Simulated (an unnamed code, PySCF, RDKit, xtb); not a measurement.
**Which structure has the formula CH2BrGe?**

Task: start from the formula CH2BrGe (odd number of electrons), draw up candidate structures, narrow them down in stages, and characterise the one that lies lowest at 298.15 K.

Plan: many cheap relaxations first (GFN2-xTB), then density-functional screening, relaxation at PBE0-D3(BJ)/def2-SVP, vibrations and a final energy. The numbers are computed, not measured.

6 further runs of the same task are left out: 2 that didn't finish, 4 set aside as unsound or not needed.

### Step 1. Candidates

All bonding patterns within simple valence rules are listed by program: one Lewis structure each, at most two rings and one unusual centre or charged pair. O–O, O–halogen and N–halogen bonds and N–N–N chains are not drawn. That gives 4 candidates.

```csv
label,SMILES,spin
c487,[GeH]=[CH]Br,doublet
c588,[GeH2]=[C]Br,doublet
c592,[CH]=[GeH][Br],doublet
c813,[CH2]=[Ge][Br],doublet
```

Candidates are built by distance geometry, with a force field where one applies, in up to four conformers (letters a to d). 6 starts with atoms placed at random are added, to find patterns that the rules miss.

### Step 2. Cheap relaxation of all starts

All 14 starts are relaxed the same way. One of them, c487a (enumerated, embedded by distance geometry), in full:

start.xyz reads:

```xyz
5
c487a
C     -1.731230     1.381801    -1.163368
Br    -3.490182     0.556424    -1.173720
Ge    -1.066859     2.436940    -2.625028
H      0.159236     2.818536    -2.175442
H     -1.079473     1.254125    -0.293874
```

On the command line:

```console
$ xtb start.xyz --gfn 2 --opt --uhf 1
```

Output, cut to the lines that bear on the results:

```text
* xtb version 6.7.1
[...]
          :  # basis functions                  26          :
[...]
          :  # electrons                        17          :
[...]
          :  Hamiltonian                  GFN2-xTB          :
[...]
          :  net charge                          0          :
          :  unpaired electrons                  1          :
[...]
   *** convergence criteria satisfied after 17 iterations ***
[...]
   *** GEOMETRY OPTIMIZATION CONVERGED AFTER 13 ITERATIONS ***
[...]
   *** convergence criteria satisfied after 3 iterations ***
[...]
         ::                     SUMMARY                     ::
         :::::::::::::::::::::::::::::::::::::::::::::::::::::
         :: total energy              -9.085700899558 Eh    ::
         :: gradient norm              0.000733716420 Eh/a0 ::
         :: HOMO-LUMO gap              2.577983005917 eV    ::
         ::.................................................::
         :: SCC energy                -9.121457413638 Eh    ::
         :: -> isotropic ES           -0.006870348767 Eh    ::
         :: -> anisotropic ES          0.001247455733 Eh    ::
         :: -> anisotropic XC          0.000685751082 Eh    ::
         :: -> dispersion             -0.003188034455 Eh    ::
         :: repulsion energy           0.035756514080 Eh    ::
         :: add. restraining           0.000000000000 Eh    ::
         :: total charge               0.000000000000 e     ::
         :::::::::::::::::::::::::::::::::::::::::::::::::::::
[...]
         9        1.0000           -0.3589192              -9.7667 (HOMO)
        10                         -0.2641801              -7.1887 (LUMO)
[...]
     #   Z          covCN         q      C6AA      α(0)
     1   6 C        2.734    -0.074    29.809     8.939
     2  35 Br       1.020    -0.104   187.886    22.101
     3  32 Ge       1.878     0.228   250.615    33.070
     4   1 H        0.889    -0.115     6.124     3.873
     5   1 H        0.927     0.065     2.145     2.290
[...]
     #   Z sym  total        # sym  WBO       # sym  WBO       # sym  WBO
 ---------------------------------------------------------------------------
     1   6 C    3.504 --     2 Br   1.259     3 Ge   1.253     5 H    0.953
     2  35 Br   1.376 --     1 C    1.259
     3  32 Ge   2.297 --     1 C    1.253     4 H    0.927
     4   1 H    0.986 --     3 Ge   0.927
     5   1 H    0.996 --     1 C    0.953
 ---------------------------------------------------------------------------
[...]
molecular dipole:
                 x           y           z       tot (Debye)
 q only:        0.283       0.137      -0.442
   full:        0.386       0.046      -0.274       1.208
molecular quadrupole (traceless):
[...]
          | TOTAL ENERGY               -9.085700899558 Eh   |
          | GRADIENT NORM               0.000733716420 Eh/α |
          | HOMO-LUMO GAP               2.577983005917 eV   |
           -------------------------------------------------
[...]
```

### Step 3. Distinct minima at GFN2-xTB

14 of the 14 relaxations converged; 7 ended on a minimum already found. 7 distinct structures remain:

```csv
label,start,SMILES after,spin,energy (kcal/mol)
c799,random and drawn,[CH2][Ge][Br] ‡,doublet,0.0
c487a,drawn,[GeH][CH][Br] ‡,doublet,42.3
c528,random,[GeH][CH][Br] ‡,doublet,43.1
c539,random,[CH]1[GeH]<-[Br]1,doublet,44.9
c592b,drawn,[CH]=[GeH][Br],doublet,57.6
c588b,drawn,[GeH2]=[C]Br,doublet,86.5
c588a,drawn,[GeH2]=[C]Br,doublet,87.1
```

‡ marks the bonded skeleton alone, with all bonds drawn single: no Lewis structure was assigned that passes a check against the bond lengths.

GFN2-xTB has no spin polarisation, so it can't rank spin states and is rough for open shells.

### Step 4. Screening with a density functional

A choice of the minima (the low ones first, few conformers of a pattern, up to a cap) and the lowest that fell apart get a single point at r2SCAN-D4/def2-SVP on the tight-binding geometry, and one at HF/STO-3G for comparison. The first, c799:

input.yaml reads:

```yaml
crystal:
  periodic: [false, false, false]
  atoms:
    - symbol: C
      position_ang: [0.741957, -0.224388, 1.006157]
    - symbol: Br
      position_ang: [-1.784999, -0.495320, -0.941895]
    - symbol: Ge
      position_ang: [-0.094602, 1.009293, -0.262897]
    - symbol: H
      position_ang: [0.253307, -1.077585, 1.464017]
    - symbol: H
      position_ang: [1.696397, 0.000160, 1.465818]
basis:
  gaussian: {orbitals: def2-SVP}
output: {orbitals: {seedname: orbitals}}
magnetization: {spin_polarized: true, initial_magnetization: 1}
scf: {lower_state_search: off}
hamiltonian: {xc: r2scan, dispersion: d4}
```

On the command line:

```console
$ dft run input.yaml --threads 1 --pin off --max-ram 2610MiB --events-out events.jsonl --progress --plain --runs-dir runs
```

Output, cut to the lines that bear on the results:

```text
Warning: RAYON_NUM_THREADS=1 ignored (pool sized by the plan → 1); use --threads N
Functional definition: r2SCAN
  name "r2SCAN"
[...]
970 factors; their error is unknown
[...]
mean field -127615.91757761 eV, -4689.7984698015 hartree, gradient 5.8e-6 eV, S^2 0.763430; 0 other end points of the search recorded, 0 dependent functions left out
reference -127615.91758657 eV, -4689.7984701308 hartree; 38, 37 occupied and 50, 51 virtual orbitals, 970 factors
Total energy: -127615.94215736 eV, -4689.7993730906 hartree
Checks for a lower state left out: stability, starts, cluster_reference, orbital_swaps, neighbouring_geometries, increment
```

Run time: 9.3 s. Hardware: 1 thread of Intel Xeon at 2.50GHz (Skylake/Cascade Lake), shared host; peak memory 0.13 GiB.

Relative energies in kcal/mol, each column from its lowest structure that stays in one piece:

```csv
label,SMILES,spin,GFN2-xTB,HF/STO-3G,r2SCAN-D4/def2-SVP
c799,[CH2][Ge][Br] ‡,doublet,0.0,0.0,0.0
c528,[GeH][CH][Br] ‡,doublet,43.1,40.9,39.5
c487a,[GeH][CH][Br] ‡,doublet,42.3,42.9,39.8
c539,[CH]1[GeH]<-[Br]1,doublet,44.9,49.2,46.6
```

‡ marks the bonded skeleton alone, with all bonds drawn single: no Lewis structure was assigned that passes a check against the bond lengths.

### Step 5. Relaxing the best candidates

3 candidates are relaxed at PBE0-D3(BJ)/def2-SVP (chosen among the lowest in one piece). The first, c799:

Edit input.yaml of step 4 so:

```diff
@@ -14,6 +14,11 @@
 basis:
-  gaussian: {orbitals: def2-SVP}
-output: {orbitals: {seedname: orbitals}}
-magnetization: {spin_polarized: true, initial_magnetization: 1}
-scf: {lower_state_search: off}
-hamiltonian: {xc: r2scan, dispersion: d4}
+  gaussian:
+    orbitals: def2-SVP
+magnetization:
+  spin_polarized: true
+  initial_magnetization: 1
+hamiltonian:
+  xc: {name: PBE0}
+  dispersion: d3bj
+relax:
+  f_tol: 0.003
```

On the command line:

```console
$ dft run input.yaml --threads 1 --pin off --max-ram 2610MiB --events-out events.jsonl --progress --plain --runs-dir runs
```

Output, cut to the lines that bear on the results:

```text
Warning: RAYON_NUM_THREADS=1 ignored (pool sized by the plan → 1); use --threads N
[...]
Functional definition: PBE0
  name "PBE0"
[...]
936 factors; integrals over basis functions are off by at most 2.7e-4 eV
[...]
mean field -127600.34896727 eV, -4689.2263339241 hartree, gradient 4.4e-5 eV, S^2 0.759768; 2 other end points of the search recorded, 0 dependent functions left out
[...]
reference -127600.34898967 eV, -4689.2263347474 hartree; 38, 37 occupied and 50, 51 virtual orbitals, 936 factors
relax step   1: F+E_penalty+E_count = -127600.45562747 eV  Δ(F+E_penalty+E_count) = +0.000e0 eV  max|allowed force component| = 5.969e-1 eV/Å  Δτ_max = 0.0000 Å  (49 SCF iters, accepted)
[...]
relax step   7: F+E_penalty+E_count = -127600.47893031 eV  Δ(F+E_penalty+E_count) = -6.905e-4 eV  max|allowed force component| = 6.897e-3 eV/Å  Δτ_max = 0.0063 Å  (33 SCF iters, accepted)
[...]
relax step   8: F+E_penalty+E_count = -127600.47893636 eV  Δ(F+E_penalty+E_count) = -6.054e-6 eV  max|allowed force component| = 1.265e-3 eV/Å  Δτ_max = 0.0013 Å  (27 SCF iters, accepted)
936 factors; integrals over basis functions are off by at most 2.8e-4 eV
[...]
mean field -127600.37225768 eV, -4689.2271898309 hartree, gradient 2.6e-5 eV, S^2 0.754562; 3 other end points of the search recorded, 0 dependent functions left out
[...]
reference -127600.37228015 eV, -4689.2271906569 hartree; 38, 37 occupied and 50, 51 virtual orbitals, 936 factors
Total energy: -127600.47895884 eV, -4689.2311110263 hartree
Atom 0 at     0.732367    -0.203300     1.032766 Å, force    -0.001197    -0.000458    -0.000607 eV/Å
Atom 1 at    -1.851951    -0.452910    -0.859525 Å, force    -0.000385    -0.000301    -0.000108 eV/Å
Atom 2 at    -0.015515     0.948950    -0.355571 Å, force     0.000128     0.000931    -0.000536 eV/Å
Atom 3 at     0.298128    -1.162452     1.344514 Å, force     0.000189    -0.000369     0.000396 eV/Å
Atom 4 at     1.649031     0.081873     1.569018 Å, force     0.001265     0.000197     0.000854 eV/Å
Dipole moment:     0.415622     0.070989     0.283151 e Å
```

Run time: 1.9 min. Hardware: 1 thread of Intel Xeon at 2.50GHz (Skylake/Cascade Lake), shared host; peak memory 0.29 GiB.

Energy change by step (eV): 0.0000, 0.0275, -0.0128, -0.0192, -0.0221, -0.0226, -0.0233, -0.0233.

After the run. Bond lengths: C1–Ge3 1.953 Å, Br2–Ge3 2.365 Å, C1–H4 1.098 Å, C1–H5 1.100 Å. Angles: C1–Ge3–Br2 95.7°, Ge3–C1–H4 124.5°, Ge3–C1–H5 120.9°, H4–C1–H5 114.7°.

### Step 6. Ranking at PBE0-D3(BJ)/def2-SVP

```csv
label,spin,r2SCAN-D4/def2-SVP (kcal/mol),"PBE0-D3(BJ)/def2-SVP, relaxed (kcal/mol)",time
c799,doublet,0.0,0.0,1.9 min
c528,doublet,39.5,39.5,2.7 min
c487a,doublet,39.8,39.7,2 min
```

c799: Bond lengths: C1–Ge3 1.953 Å, Br2–Ge3 2.365 Å, C1–H4 1.098 Å, C1–H5 1.100 Å. Angles: C1–Ge3–Br2 95.7°, Ge3–C1–H4 124.5°, Ge3–C1–H5 120.9°, H4–C1–H5 114.7°.

c528: Bond lengths: C1–Br2 1.860 Å, C1–Ge3 1.934 Å, C1–H4 1.098 Å, Ge3–H5 1.590 Å. Angles: Br2–C1–Ge3 126.1°, Br2–C1–H4 110.3°, Ge3–C1–H4 122.5°, C1–Ge3–H5 94.7°.

c487a: Bond lengths: C1–Br2 1.858 Å, C1–Ge3 1.941 Å, Ge3–H4 1.598 Å, C1–H5 1.098 Å. Angles: Br2–C1–Ge3 122.2°, Br2–C1–H5 110.9°, Ge3–C1–H5 126.4°, C1–Ge3–H4 91.2°.

### Step 7. Are they minima? Harmonic frequencies

The lowest few in one piece go on as finalists. Harmonic vibrations at PBE0-D3(BJ)/def2-SVP test each finalist and give the zero-point energy and the thermal terms. The first, c799:

input.yaml reads:

```yaml
crystal:
  periodic: [false, false, false]
  atoms:
    - {symbol: C, position_ang: [0.732367, -0.203300, 1.032766]}
    - {symbol: Br, position_ang: [-1.851951, -0.452910, -0.859525]}
    - {symbol: Ge, position_ang: [-0.015515, 0.948950, -0.355571]}
    - {symbol: H, position_ang: [0.298128, -1.162452, 1.344514]}
    - {symbol: H, position_ang: [1.649031, 0.081873, 1.569018]}
basis:
  gaussian:
    orbitals: def2-SVP
magnetization:
  spin_polarized: true
  initial_magnetization: 1
hamiltonian:
  xc: {name: PBE0}
  dispersion: d3bj
scf:
  lower_state_search: off
phonons: {}
```

On the command line:

```console
$ dft run input.yaml --threads 1 --pin off --max-ram 2610MiB --events-out events.jsonl --progress --plain --runs-dir runs
```

Output, cut to the lines that bear on the results:

```text
Warning: RAYON_NUM_THREADS=1 ignored (pool sized by the plan → 1); use --threads N
Functional definition: PBE0
  name "PBE0"
[...]
936 factors; integrals over basis functions are off by at most 2.8e-4 eV
[...]
mean field -127600.37225782 eV, -4689.2271898362 hartree, gradient 1.5e-6 eV, S^2 0.754562; 0 other end points of the search recorded, 0 dependent functions left out
[...]
reference -127600.37228030 eV, -4689.2271906621 hartree; 38, 37 occupied and 50, 51 virtual orbitals, 936 factors
[...]
936 factors; integrals over basis functions are off by at most 2.8e-4 eV
mean field -127600.37215448 eV, -4689.2271860386 hartree, gradient 2.1e-6 eV, S^2 0.754558; 0 other end points of the search recorded, 0 dependent functions left out
[...]
reference -127600.37217696 eV, -4689.2271868646 hartree; 38, 37 occupied and 50, 51 virtual orbitals, 936 factors
[...]
reference -127600.37224242 eV, -4689.2271892704 hartree; 38, 37 occupied and 50, 51 virtual orbitals, 936 factors
Total energy: -127600.47895899 eV, -4689.2311110316 hartree
Atom 0 at     0.732367    -0.203300     1.032766 Å, force    -0.001192    -0.000472    -0.000592 eV/Å
Atom 1 at    -1.851951    -0.452910    -0.859525 Å, force    -0.000389    -0.000304    -0.000107 eV/Å
Atom 2 at    -0.015515     0.948950    -0.355571 Å, force     0.000130     0.000933    -0.000539 eV/Å
Atom 3 at     0.298128    -1.162452     1.344514 Å, force     0.000193    -0.000353     0.000388 eV/Å
Atom 4 at     1.649031     0.081873     1.569018 Å, force     0.001257     0.000196     0.000850 eV/Å
Dipole moment:     0.415621     0.070988     0.283151 e Å
Vibrations: 146.18 184.06 281.20 591.15 613.42 690.81 1353.87 3116.88 3239.66 cm⁻¹, zero-point energy 0.633387 eV
Checks for a lower state left out: stability, starts, cluster_reference, orbital_swaps, neighbouring_geometries, increment
```

Wall time 3.8 min (1 thread of Intel Xeon at 2.50GHz (Skylake/Cascade Lake), shared host); peak memory 0.26 GiB.

### Step 8. Zero-point energy and free-energy terms

At 298.15 K and 1 atm, ideal gas, rigid rotor and harmonic oscillator:

```csv
label,SMILES,spin,point group,lowest mode (cm⁻¹),zero-point (kcal/mol),G − E (kcal/mol)
c799,[CH2][Ge][Br] ‡,doublet,Cs,146,14.6,-4.6
c528,[GeH][CH][Br] ‡,doublet,C1,128,13.2,-6.2
c487a,[GeH][CH][Br] ‡,doublet,C1,145,13.0,-6.4
```

Chiral structures get −RT ln 2 for their mirror image.

‡ marks the bonded skeleton alone, with all bonds drawn single: no Lewis structure was assigned that passes a check against the bond lengths.

### Step 9. The final energy

Single points at CCSD(T)/def2-SVP on the refined geometries decide the order.

c799, CCSD(T)/def2-SVP:

Edit input.yaml of step 7 so:

```diff
@@ -14,7 +14,6 @@
   initial_magnetization: 1
-hamiltonian:
-  xc: {name: PBE0}
-  dispersion: d3bj
+correlation:
+  method: ccsd_t
+  frozen_orbitals: {H: 0, C: 1, Br: 9, Ge: 9}
 scf:
-  lower_state_search: off
-phonons: {}
+  omitted_lower_state_checks: [cluster_reference]
```

On the command line:

```console
$ dft run input.yaml --threads 1 --pin off --max-ram 2610MiB --events-out events.jsonl --progress --plain --runs-dir runs
```

Output, cut to the lines that bear on the results:

```text
Warning: RAYON_NUM_THREADS=1 ignored (pool sized by the plan → 1); use --threads N
Functional definition: HF
  name "HF"
[...]
872 factors; integrals over basis functions are off by at most 9.0e-4 eV
[...]
mean field -127517.91259115 eV, -4686.1968529794 hartree, gradient 4.4e-6 eV, S^2 0.761034; 3 other end points of the search recorded, 0 dependent functions left out
19 core orbitals not correlated: weight in the atoms' cores, before any rotation towards them, 1.000 or more for the frozen orbitals, at most 0.000 for the correlated occupied ones
reference -127517.91259115 eV, -4686.1968529794 hartree; 19, 18 occupied and 50, 51 virtual orbitals, 872 factors
second order -14.91603754 eV of doubles, -0.00000000 eV of singles
cycle   1  -14.93949805 eV  change   -2.3e-2 eV  update   9.2e-2
[...]
cycle  11  -15.43028057 eV  change   -3.4e-5 eV  update   2.2e-5
perturbative correction -0.43369378 eV, -0.0159379524 hartree
Total energy: -127533.77656550 eV, -4686.7798432836 hartree
Checks for a lower state left out: cluster_reference
```

Wall time 72 s (1 thread of Intel Xeon at 2.50GHz (Skylake/Cascade Lake), shared host); peak memory 0.56 GiB.

### Step 10. c799 at MP2/def2-TZVPP

Edit input.yaml of step 9 so:

```diff
@@ -10,3 +10,3 @@
   gaussian:
-    orbitals: def2-SVP
+    orbitals: def2-TZVPP
 magnetization:
@@ -15,5 +15,3 @@
 correlation:
-  method: ccsd_t
+  method: mp2
   frozen_orbitals: {H: 0, C: 1, Br: 9, Ge: 9}
-scf:
-  omitted_lower_state_checks: [cluster_reference]
```

On the command line:

```console
$ dft run input.yaml --threads 1 --pin off --max-ram 2610MiB --events-out events.jsonl --progress --plain --runs-dir runs
```

Output, cut to the lines that bear on the results:

```text
Warning: RAYON_NUM_THREADS=1 ignored (pool sized by the plan → 1); use --threads N
Functional definition: HF
  name "HF"
[...]
994 factors; integrals over basis functions are off by at most 7.9e-4 eV
[...]
mean field -127534.95223938 eV, -4686.8230485017 hartree, gradient 7.1e-6 eV, S^2 0.761957; 8 other end points of the search recorded, 0 dependent functions left out
19 core orbitals not correlated: weight in the atoms' cores, before any rotation towards them, 1.000 or more for the frozen orbitals, at most 0.000 for the correlated occupied ones
reference -127534.95223938 eV, -4686.8230485017 hartree; 19, 18 occupied and 117, 118 virtual orbitals, 994 factors
second order -17.43364728 eV of doubles, -0.00000000 eV of singles
Total energy: -127552.38588665 eV, -4687.4637232221 hartree
```

It took 1.8 min on 1 thread of Intel Xeon at 2.50GHz (Skylake/Cascade Lake), shared host; peak memory 0.47 GiB.

### Step 11. c528 at CCSD(T)/def2-SVP

input.yaml reads:

```yaml
crystal:
  periodic: [false, false, false]
  atoms:
    - symbol: C
      position_ang: [-0.553991, -0.180831, -0.682883]
    - symbol: Br
      position_ang: [-1.722047, 0.078538, 0.740768]
    - symbol: Ge
      position_ang: [1.171294, 0.662790, -0.910997]
    - symbol: H
      position_ang: [-1.054163, -0.731211, -1.491126]
    - symbol: H
      position_ang: [1.416387, 0.882755, 0.644029]
basis:
  gaussian:
    orbitals: def2-SVP
scf:
  omitted_lower_state_checks: [cluster_reference]
magnetization:
  spin_polarized: true
  initial_magnetization: 1
total_charge: 0
correlation:
  method: ccsd_t
  frozen_orbitals: {H: 0, C: 1, Br: 9, Ge: 9}
```

On the command line:

```console
$ dft run input.yaml --threads 1 --pin off --max-ram 2610MiB --events-out events.jsonl --progress --plain --runs-dir runs
```

Output, cut to the lines that bear on the results:

```text
Warning: RAYON_NUM_THREADS=1 ignored (pool sized by the plan → 1); use --threads N
Functional definition: HF
  name "HF"
[...]
869 factors; integrals over basis functions are off by at most 1.4e-3 eV
[...]
mean field -127515.97939350 eV, -4686.1258092759 hartree, gradient 1.9e-6 eV, S^2 0.982120; 3 other end points of the search recorded, 0 dependent functions left out
19 core orbitals not correlated: weight in the atoms' cores, before any rotation towards them, 1.000 or more for the frozen orbitals, at most 0.000 for the correlated occupied ones
reference -127515.97939350 eV, -4686.1258092759 hartree; 19, 18 occupied and 50, 51 virtual orbitals, 869 factors
second order -14.93965860 eV of doubles, -0.00000000 eV of singles
cycle   1  -14.91634363 eV  change    2.3e-2 eV  update   1.1e-1
[...]
cycle  16  -15.59790124 eV  change    5.4e-6 eV  update   2.2e-5
perturbative correction -0.47525026 eV, -0.0174651248 hartree
Total energy: -127532.05254499 eV, -4686.7164866985 hartree
Checks for a lower state left out: cluster_reference
```

Wall time 80 s (1 thread of Intel Xeon at 2.50GHz (Skylake/Cascade Lake), shared host); peak memory 0.56 GiB.

### Step 12. Free energies and the winner

Energies in kcal/mol from c799; G adds the thermal terms to the CCSD(T)/def2-SVP energy. The columns left of the relaxed level are at the tight-binding geometries.

```csv
label,SMILES,spin,GFN2-xTB,HF/STO-3G,r2SCAN-D4/def2-SVP,PBE0-D3(BJ)/def2-SVP,HF/def2-SVP,MP2/def2-SVP,CCSD(T)/def2-SVP,G,share at equilibrium,T1
c799,[CH2][Ge][Br] ‡,doublet,0.0,0.0,0.0,0.0,0.0,0.0,0.0,0.0,100.0 %,0.013
c487a,[GeH][CH][Br] ‡,doublet,42.3,42.9,39.8,39.7,44.7,44.0,39.8,38.0,< 0.1 %,0.028
c528,[GeH][CH][Br] ‡,doublet,43.1,40.9,39.5,39.5,44.6,44.0,39.8,38.2,< 0.1 %,0.028
```

‡ marks the bonded skeleton alone, with all bonds drawn single: no Lewis structure was assigned that passes a check against the bond lengths.

Lowest found: c799, `[CH2][Ge][Br]` ‡, a doublet of point group Cs. Bond lengths: C1–Ge3 1.953 Å, Br2–Ge3 2.365 Å, C1–H4 1.098 Å, C1–H5 1.100 Å. Angles: C1–Ge3–Br2 95.7°, Ge3–C1–H4 124.5°, Ge3–C1–H5 120.9°, H4–C1–H5 114.7°.

```xyz
5

C     0.7324   -0.2033    1.0328
Br   -1.8520   -0.4529   -0.8595
Ge   -0.0155    0.9489   -0.3556
H     0.2981   -1.1625    1.3445
H     1.6490    0.0819    1.5690
```

‡ marks the bonded skeleton alone, with all bonds drawn single: no Lewis structure was assigned that passes a check against the bond lengths.

(Part 1 of 2 ends here.)
